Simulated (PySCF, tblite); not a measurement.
# C₅H₈BFO: geometry, infrared bands and NMR shifts

Aim: predict the infrared bands and NMR shifts of C₅H₈BFO (`C=C/C(=C/C)B(O)F`).

Computed with tblite 0.8.0 and PySCF 2.14.0, with density-fitted response routines of our own, on a single molecule in the gas phase. Atoms are numbered from 0 throughout.

### Step 1. The molecule as given

16 atoms, charge 0, multiplicity 1; geometry from: force field or distance geometry start.

Bonds of the start (Å): C0–C1 1.32, C1–C2 1.48, C2–C3 1.33, C3–C4 1.51, C2–B5 1.54, B5–O6 1.46, B5–F7 1.46, C0–H8 1.10, C0–H9 1.09, C1–H10 1.08, C3–H11 1.07, C4–H12 1.09, C4–H13 1.12, C4–H14 1.12, O6–H15 1.00.

### Step 2. Geometry optimisation with GFN2-xTB

Job settings and geometry (Å):

```
{"job": {"kind": "relax", "xc": "GFN2-xTB", "basis": "xTB"}, "charge": 0, "multiplicity": 1}
C     -2.369500     0.809500    -0.224900
C     -1.148600     1.023100    -0.671400
C      0.012300     0.228200    -0.209000
C      1.210200     0.508900    -0.708500
C      2.363100    -0.322600    -0.213500
B     -0.099700    -0.921700     0.813900
O     -0.966300    -0.732700     1.968700
F      0.025100    -2.294600     0.339700
H     -3.216100     1.417800    -0.579700
H     -2.612100     0.038900     0.504100
H     -0.942000     1.799500    -1.390800
H      1.374400     1.286600    -1.422800
H      2.148700    -1.388600    -0.191000
H      3.229500    -0.034800    -0.868600
H      2.579900     0.099100     0.801000
H     -1.596600    -1.507700     2.041300
```

Run with:

```
> OMP_NUM_THREADS=1 python probes_run.py task.json out
```

The driver reads the jobs from task.json and runs them one after another.

The program printed:

```text
step      E/eV     max force
  0    -675.16483    4.130
  1    -675.68013    2.156
  2    -675.85651    2.151
  3    -675.93319    1.215
  4    -676.01138    0.781
  5    -676.04626    0.676
  6    -676.08883    0.606
  7    -676.12519    0.640
  8    -676.16486    0.573
  9    -676.18989    0.394
 10    -676.20503    0.253
 11    -676.21584    0.249
 12    -676.22316    0.244
 13    -676.22916    0.295
 14    -676.23558    0.248
 15    -676.24527    0.307
 16    -676.25669    0.359
 17    -676.26410    0.236
 18    -676.26947    0.144
 19    -676.27343    0.151
 20    -676.27730    0.156
 21    -676.28068    0.130
 22    -676.28352    0.134
 23    -676.28589    0.165
 24    -676.28783    0.144
 25    -676.28928    0.106
 26    -676.29037    0.076
 27    -676.29131    0.086
 28    -676.29215    0.093
 29    -676.29280    0.077
 30    -676.29323    0.044
 31    -676.29355    0.043
 32    -676.29384    0.047
 33    -676.29404    0.033
 34    -676.29418    0.023
 35    -676.29428    0.029
 36    -676.29440    0.036
 37    -676.29456    0.040
 38    -676.29476    0.047
 39    -676.29502    0.058
 40    -676.29536    0.067
 41    -676.29580    0.066
 42    -676.29630    0.071
 43    -676.29681    0.063
 44    -676.29731    0.057
 45    -676.29789    0.066
 46    -676.29862    0.093
 47    -676.29941    0.106
 48    -676.30019    0.093
 49    -676.30105    0.095
 50    -676.30210    0.094
 51    -676.30242    0.195
 52    -676.30419    0.104
 53    -676.30504    0.059
 54    -676.30652    0.092
 55    -676.30717    0.082
 56    -676.30907    0.079
 57    -676.31016    0.112
 58    -676.31048    0.164
 59    -676.31225    0.095
 60    -676.31353    0.084
 61    -676.31537    0.090
 62    -676.31587    0.075
 63    -676.31750    0.065
 64    -676.31832    0.041
 65    -676.31863    0.058
 66    -676.31891    0.055
 67    -676.31914    0.045
 68    -676.31957    0.033
 69    -676.31966    0.035
 70    -676.31975    0.021
 71    -676.31979    0.014
 72    -676.31981    0.009
```

Relaxation path: (not every step is listed)

| step | energy from step 0 (eV) | largest force (eV/Å) |
| --- | --- | --- |
| 0 | 0.0000 | 4.1300 |
| 1 | -0.5153 | 2.1556 |
| 2 | -0.6917 | 2.1510 |
| 3 | -0.7684 | 1.2149 |
| 4 | -0.8465 | 0.7810 |
| 5 | -0.8814 | 0.6756 |
| 6 | -0.9240 | 0.6061 |
| 7 | -0.9604 | 0.6404 |
| 8 | -1.0000 | 0.5728 |
| 13 | -1.0643 | 0.2953 |
| 18 | -1.1046 | 0.1441 |
| 23 | -1.1211 | 0.1647 |
| 28 | -1.1273 | 0.0930 |
| 33 | -1.1292 | 0.0330 |
| 38 | -1.1299 | 0.0465 |
| 43 | -1.1320 | 0.0630 |
| 48 | -1.1354 | 0.0927 |
| 53 | -1.1402 | 0.0588 |
| 58 | -1.1456 | 0.1642 |
| 63 | -1.1527 | 0.0646 |
| 67 | -1.1543 | 0.0454 |
| 68 | -1.1547 | 0.0335 |
| 69 | -1.1548 | 0.0354 |
| 70 | -1.1549 | 0.0212 |
| 71 | -1.1550 | 0.0144 |
| 72 | -1.1550 | 0.0094 |

Distances of close pairs at the start and the end, largest changes first:

| bond | before (Å) | after (Å) | change (Å) |
| --- | --- | --- | --- |
| B5–O6 | 1.456 | 1.331 | -0.125 |
| B5–F7 | 1.458 | 1.350 | -0.108 |
| O6–H15 | 1.002 | 0.959 | -0.042 |
| C2–B5 | 1.543 | 1.577 | +0.034 |
| C4–H13 | 1.124 | 1.090 | -0.034 |
| C4–H14 | 1.120 | 1.091 | -0.029 |
| C0–H8 | 1.101 | 1.077 | -0.024 |
| C1–C2 | 1.481 | 1.461 | -0.020 |

The final coordinates are the input of the step that follows.

### Step 3. Infrared spectrum with GFN2-xTB

Job settings and geometry (Å):

```
{"job": {"kind": "ir", "xc": "GFN2-xTB", "basis": "xTB"}, "charge": 0, "multiplicity": 1}
C     -2.442614     0.891441    -0.360643
C     -1.151698     1.062879    -0.618497
C     -0.067112     0.184763    -0.184813
C      1.181615     0.486248    -0.579174
C      2.431007    -0.244256    -0.233701
B     -0.391799    -1.051115     0.739990
O     -1.184938    -0.962192     1.805566
F      0.140554    -2.263790     0.478514
H     -3.183435     1.586421    -0.718322
H     -2.801534     0.062841     0.223786
H     -0.840504     1.915147    -1.211455
H      1.334839     1.363791    -1.199093
H      2.229773    -1.149204     0.329192
H      2.969944    -0.504720    -1.144792
H      3.083869     0.400809     0.356412
H     -1.315564    -1.770118     2.305619
```

The program printed:

```text
mode    cm-1     km/mol
  1      31.0      0.64
  2      70.3      0.21
  3     120.1      1.26
  4     163.7      0.51
  5     204.0      1.61
  6     212.3      1.48
  7     237.7      0.66
  8     376.7     10.85
  9     379.1      5.71
 10     480.9     13.39
 11     510.8      2.97
 12     588.8      2.83
 13     642.8    191.93
 14     653.0     67.11
 15     689.9      9.61
 16     842.0      8.80
 17     883.7     11.51
 18     923.5     91.44
 19     959.6     18.74
 20    1009.6     14.87
 21    1022.4     17.77
 22    1025.8      3.74
 23    1122.3      5.18
 24    1143.6    214.93
 25    1220.1    156.94
 26    1280.9    141.19
 27    1308.9    112.48
 28    1358.3     87.08
 29    1401.4      8.68
 30    1410.6      1.07
 31    1468.5      7.60
 32    1477.3     20.28
 33    1645.0     78.69
 34    1673.6      2.59
 35    2984.0     26.50
 36    3005.8     24.70
 37    3017.9     34.53
 38    3033.8     60.85
 39    3082.8     21.19
 40    3108.0     19.58
 41    3141.3     39.94
 42    3590.4     23.65
```

Which atoms move in the most intense modes:

| cm⁻¹ | km/mol | atoms |
| --- | --- | --- |
| 643 | 191.9 | H15 68 %, O6 12 %, B5 10 % |
| 924 | 91.4 | H15 53 %, O6 19 %, F7 16 % |
| 1144 | 214.9 | B5 44 %, F7 12 %, C1 10 % |
| 1220 | 156.9 | C2 23 %, B5 21 %, H11 16 % |
| 1281 | 141.2 | H11 29 %, B5 25 %, H10 15 %, O6 10 % |
| 1309 | 112.5 | H10 36 %, B5 26 % |
| 1358 | 87.1 | H11 30 %, B5 19 %, C2 18 %, H10 16 % |
| 1645 | 78.7 | C3 47 %, C2 42 % |

### Step 4. NMR shieldings: PBE0/pcSseg-1

Settings changed since step 3:

```diff
@@ -1,2 +1,2 @@
-{"job": {"kind": "ir", "xc": "GFN2-xTB", "basis": "xTB"}, "charge": 0, "multiplicity": 1}
+{"job": {"kind": "nmr", "xc": "PBE0", "basis": "pcSseg-1"}, "charge": 0, "multiplicity": 1}
 C     -2.442614     0.891441    -0.360643
```

Level: GIAO PBE0/pcSseg-1 NMR shielding, non-relativistic, gas phase.

The program printed:

```text
coarse grid: 13648 points
cycle   1  E = -394.6833532163  dE =  1.019e+00  |g| = 7.881e-01  |ddm| = 3.570e+00
cycle   2  E = -394.6119993335  dE =  7.135e-02  |g| = 1.040e+00  |ddm| = 1.140e+00
cycle   3  E = -394.7981254636  dE = -1.861e-01  |g| = 1.066e-01  |ddm| = 6.492e-01
cycle   4  E = -394.8004263862  dE = -2.301e-03  |g| = 4.073e-02  |ddm| = 1.129e-01
cycle   5  E = -394.8007268657  dE = -3.005e-04  |g| = 1.715e-02  |ddm| = 4.186e-02
cycle   6  E = -394.8007944320  dE = -6.757e-05  |g| = 3.764e-03  |ddm| = 1.636e-02
cycle   7  E = -394.8007976841  dE = -3.252e-06  |g| = 1.392e-03  |ddm| = 3.882e-03
final grid: 133040 points
cycle   8  E = -394.8613972320  dE = -5.112e-05  |g| = 9.951e-03  |ddm| = 3.733e-02
cycle   9  E = -394.8613840965  dE =  1.314e-05  |g| = 1.333e-02  |ddm| = 1.568e-02
cycle  10  E = -394.8614177861  dE = -3.369e-05  |g| = 1.634e-03  |ddm| = 8.581e-03
cycle  11  E = -394.8614183349  dE = -5.488e-07  |g| = 1.532e-04  |ddm| = 1.157e-03
cycle  12  E = -394.8614183386  dE = -3.704e-09  |g| = 8.715e-05  |ddm| = 1.699e-04
cycle  13  E = -394.8614183402  dE = -1.636e-09  |g| = 2.876e-05  |ddm| = 9.147e-05
cycle  14  E = -394.8614183404  dE = -1.959e-10  |g| = 7.135e-06  |ddm| = 2.778e-05
converged SCF energy = -394.8614183404

GIAO shielding tensors (ppm)
atom      isotropic    diamagn.    paramagn.     s11        s22        s33       span
  0 C       64.810     255.171    -190.360    -40.951     71.490    163.891    204.842
  1 C       37.827     252.880    -215.053    -74.887     49.492    138.876    213.763
  2 C       46.640     260.304    -213.664    -51.217     40.249    150.888    202.105
  3 C       32.186     255.535    -223.349    -77.718     29.079    145.197    222.916
  4 C      165.064     248.861     -83.797    149.371    162.610    183.212     33.841
  5 B       74.375     195.412    -121.037     50.215     81.703     91.207     40.992
  6 O      198.508     387.185    -188.677     85.377    243.210    266.936    181.559
  7 F      252.872     471.182    -218.311    114.711    280.600    363.303    248.592
  8 H       26.336      28.556      -2.220     24.418     25.332     29.259      4.841
  9 H       25.969      32.195      -6.225     23.111     24.778     30.020      6.908
 10 H       25.226      32.206      -6.980     23.077     23.941     28.660      5.583
 11 H       25.242      33.662      -8.421     23.048     23.739     28.938      5.889
 12 H       29.453      31.124      -1.671     24.412     30.386     33.562      9.150
 13 H       29.705      28.302       1.404     26.187     27.236     35.693      9.507
 14 H       29.782      28.477       1.305     26.235     27.303     35.808      9.573
 15 H       26.766      30.057      -3.291     21.342     22.590     36.365     15.022
```

Wall time 72 s (1 thread of Intel Xeon at 2.50GHz, shared host); peak memory 0.86 GiB.

Shifts follow as δ = σ(reference) − σ, with reference shieldings (ppm) from runs at the same level and on the same kind of geometry: 1H TMS 31.72, 13C TMS 186.9, 19F CFCl3 170.9, 17O H2O 336.1, 11B BF3·OEt2 100.1. The references are single molecules in the gas phase, so shifts against H2O, NH3, PH3, H3PO4 or CFCl3 are not on the usual liquid scales and can be off by tens of ppm. Atoms listed in one row are averaged.

| atoms | environment | σ (ppm) | δ (ppm) | δ scaled to CDCl3 |
| --- | --- | --- | --- | --- |
| C3 | alkene CH | 32.2 | 154.7 | 149.1 |
| C1 | alkene CH | 37.8 | 149.1 | 143.6 |
| C2 | fully substituted alkene carbon | 46.6 | 140.3 | 135.0 |
| C0 | terminal =CH2 carbon | 64.8 | 122.1 | 117.3 |
| C4 | allylic methyl carbon | 165.1 | 21.9 | 19.4 |
| H10 | hydrogen on an alkene CH | 25.23 | 6.49 | 6.22 |
| H11 | hydrogen on an alkene CH | 25.24 | 6.48 | 6.21 |
| H9 | hydrogen on a terminal =CH2 carbon | 25.97 | 5.75 | 5.52 |
| H8 | hydrogen on a terminal =CH2 carbon | 26.34 | 5.38 | 5.18 |
| H15 | hydrogen on an oxygen bonded to B | 26.77 | 4.95 | – |
| H12, H13, H14 | hydrogen on an allylic methyl carbon | 29.65 | 2.07 | 2.06 |
| B5 | boron bonded to C, F, O | 74.4 | 25.7 | – |
| O6 | oxygen bonded to B, H | 198.5 | 137.6 | – |
| F7 | fluorine bonded to B | 252.9 | -81.9 | – |

The scaled column applies a straight-line fit of computed shieldings to shifts measured in CDCl3, and one for carbons that bear F (root-mean-square error 0.16 ppm for H, 1.9 ppm for C).

Charges from the same density, by scheme (e):

| atoms | Mulliken | IAO | Hirshfeld | ESP fit |
| --- | --- | --- | --- | --- |
| C0 | -0.14 | -0.32 | -0.11 | -0.40 |
| C1 | -0.18 | -0.12 | -0.05 | -0.09 |
| C2 | -0.30 | -0.18 | -0.09 | -0.33 |
| C3 | -0.22 | -0.09 | -0.02 | 0.05 |
| C4 | -0.21 | -0.43 | -0.12 | -0.41 |
| B5 | 0.71 | 0.60 | 0.28 | 0.81 |
| O6 | -0.38 | -0.52 | -0.23 | -0.66 |
| F7 | -0.32 | -0.34 | -0.15 | -0.36 |

Mayer bond orders: C0–C1 1.93, C1–C2 1.08, C2–C3 1.79, C3–C4 1.09, C2–B5 0.88, B5–O6 1.29, B5–F7 1.06.

### Step 5. Outcome

| quantity | value |
| --- | --- |
| strongest single infrared mode (GFN2-xTB) | 1144 cm⁻¹, 215 km/mol |
| zero-point energy (GFN2-xTB) | 76.5 kcal/mol |
| 13C shifts against TMS (PBE0/pcSseg-1) | 154.7, 149.1, 140.3, 122.1, 21.9 ppm |
| 1H shifts against TMS (PBE0/pcSseg-1, means over atoms taken as alike) | 6.49, 6.48, 5.75, 5.38, 4.95, 2.07 ppm |
| 11B shifts against BF3·OEt2 (PBE0/pcSseg-1) | 25.7 ppm |
| 17O shifts against H2O (PBE0/pcSseg-1) | 137.6 ppm |
| 19F shifts against CFCl3 (PBE0/pcSseg-1) | -81.9 ppm |

Over 72 steps the energy fell by 1.155 eV; of the close pairs, B5–O6 changed most, 1.456 to 1.331 Å. No mode is imaginary among the 42: a minimum at this level. The strongest single mode, at 1144 cm⁻¹, has its largest shares on B5, F7 and C1 (the list is cut at 3 atoms). GFN2-xTB is a fitted tight-binding method: band positions and strengths are rough. Its intensities can rank the bands wrongly. At PBE0/pcSseg-1: The widest tensor belongs to F7: span 249 ppm, with a paramagnetic part of -218 ppm.
